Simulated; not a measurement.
**CdO2: a trial structure relaxed**

Where does this trial cell of CdO2 go when cell and atoms are let free?

Program: an electronic-structure code. Level of theory: DFT PBE, scalar-relativistic, plane waves, PAW. These are calculated values, not measurements.

## (1) The structure to begin with

It takes space group Pmn2_1 (No. 31, orthorhombic). The conventional cell has a = 4.588 Å, b = 4.823 Å, c = 4.281 Å, α = 90.00°, β = 90.00°, γ = 90.00°. Cd (site symmetry m) has 2 O at 2.08 Å as nearest neighbours. O (site symmetry 1) is surrounded by 1 O at 1.61 Å and 1 Cd at 2.08 Å.

Structure file:

```
CELL_PARAMETERS angstrom
4.58810 0.00000 0.00000
0.00000 4.82341 0.00000
0.00000 0.00000 4.28148
ATOMIC_POSITIONS crystal
Cd 0.00000 0.56505 0.94864
Cd 0.50000 0.43495 0.44864
O 0.82428 0.16618 0.29478
O 0.67572 0.83382 0.79478
O 0.32428 0.83382 0.79478
O 0.17572 0.16618 0.29478
```

A structure generator made this guess: random cell by space group and Wyckoff sites (Pmn2_1, No. 31). The dimensions are guesses.

## (2) The guess as it stands, on a coarse mesh

Contents of input.yaml:

```yaml
crystal:
  lattice:
    - [4.5881008, 0.0, 0.0]
    - [0.0, 4.8234138, 0.0]
    - [0.0, 0.0, 4.28147977]
  atoms:
    - { symbol: Cd, position: [0.0, 0.56504873, 0.94863924] }
    - { symbol: Cd, position: [0.5, 0.43495127, 0.44863924] }
    - { symbol: O, position: [0.82428429, 0.16618345, 0.29477605] }
    - { symbol: O, position: [0.67571571, 0.83381655, 0.79477605] }
    - { symbol: O, position: [0.32428429, 0.83381655, 0.79477605] }
    - { symbol: O, position: [0.17571571, 0.16618345, 0.29477605] }
basis:
  ecutwfc: 420
kpoints:
  mp_grid: { grid: [4, 4, 4] }
hamiltonian:
  xc: pbe
scf:
  occupations: { method: gaussian, width: 0.1 }
  lower_state_search: "off"
output:
  forces: true
  stress: true
  eigenvalues: true
```

Launch:

```sh
> dft run input.yaml --threads 1 --pin off --max-ram 2560MiB --backend cpu --events-out ev --progress --plain --runs-dir out
```

Standard output, shortened:

```text
[...]
SCF converged after 7 iterations
Free energy (F): -18767.195829 eV
[...]
E sigma→0 (E₀):  -18767.191795 eV
Entropy (-TS):   -0.008067 eV (-1.344 meV/atom)
Fermi energy:    7.058075 eV
[...]
--- Forces (eV/Å), atoms counted from 1 ---
  atom   1  Cd     0.00000000    -1.19597065     1.04788550
  atom   2  Cd    -0.00000000     1.19597065     1.04788550
  atom   3  O      2.23699741     0.45787454    -0.52395028
  atom   4  O     -2.23699741    -0.45787454    -0.52395028
  atom   5  O      2.23699741    -0.45787454    -0.52395028
  atom   6  O     -2.23699741     0.45787454    -0.52395028
[...]
--- Stress (GPa, compression-positive) ---
       -0.326615       0.000000      -0.000000
       -0.000000      -4.405297       0.000000
       -0.000000       0.000000       3.999027
  P = ⅓ Tr σ = -0.2443 GPa (-2.443 kbar)
--- Band table (eV; the first three rows and the last of 27) ---
[...]
```

It took 7.9 s on 1 thread of AMD EPYC (Zen 3), shared host; peak memory 0.37 GiB.

From the probe: pressure -0.2 GPa, largest force 2.34 eV/Å, gap on this mesh none (metal). A guess like this is first relaxed loosely on the coarse mesh.

## (3) Spin check on a coarse mesh

Contents of input.yaml:

```yaml
crystal:
  lattice:
    - [4.5881008, 0.0, 0.0]
    - [0.0, 4.8234138, 0.0]
    - [0.0, 0.0, 4.28147977]
  atoms:
    - { symbol: Cd, position: [0.0, 0.56504873, 0.94863924] }
    - { symbol: Cd, position: [0.5, 0.43495127, 0.44863924] }
    - { symbol: O, position: [0.82428429, 0.16618345, 0.29477605], spin: 1.0 }
    - { symbol: O, position: [0.67571571, 0.83381655, 0.79477605], spin: 1.0 }
    - { symbol: O, position: [0.32428429, 0.83381655, 0.79477605], spin: 1.0 }
    - { symbol: O, position: [0.17571571, 0.16618345, 0.29477605], spin: 1.0 }
basis:
  ecutwfc: 420
kpoints:
  mp_grid: { grid: [4, 4, 4] }
hamiltonian:
  xc: pbe
scf:
  occupations: { method: gaussian, width: 0.1 }
  lower_state_search: "off"
output:
  forces: true
  stress: true
  eigenvalues: true
  populations: true
magnetization:
  spin_polarized: true
```

Launch:

```sh
> dft run input.yaml --threads 1 --pin off --max-ram 2560MiB --backend cpu --events-out ev --progress --plain --runs-dir out
```

Standard output, shortened:

```text
[...]
SCF converged after 18 iterations
Magnetization: -0.0000 μB (32.0000 up, 32.0000 down)
Absolute magnetization: 0.0000 μB (∫|ρ↑−ρ↓|, with the PAW one-centre terms)
Spin contamination: 0.0000 ħ² per cell (⟨S²⟩ above its minimum at these occupations)
[...]
       -0.000000       0.000000       3.998974
  P = ⅓ Tr σ = -0.2444 GPa (-2.444 kbar)
--- Band table (eV; the first three rows and the last of 54) ---
[...]
--- Löwdin populations: 6 sites ---
  site symbol       q [e]    m [muB]
     0     Cd     18.6657     0.0000
     1     Cd     18.6657     0.0000
     2      O      6.5592    -0.0000
     3      O      6.5592    -0.0000
     4      O      6.5592    -0.0000
     5      O      6.5592    -0.0000
  spilling = 0.006747 (of n_electrons = 64.000000)
```

Wall time 47 s (1 thread of AMD EPYC (Zen 3), shared host); peak memory 0.43 GiB.

Site by site:

```
atom  Löwdin electrons
 Cd1             18.67
 Cd2             18.67
  O3              6.56
  O4              6.56
  O5              6.56
  O6              6.56
```

The Löwdin counts miss 0.43 of the 64 electrons, which the atomic orbitals do not span, so they are no charges.

The same cell is solved with trial moments on O. The largest site moment that stays is 0.00 μB and the cell's total 0.00 μB. The workflow keeps spin only above 0.25 μB on a site, so the next run goes without spin.

[end of part 1 of 3]
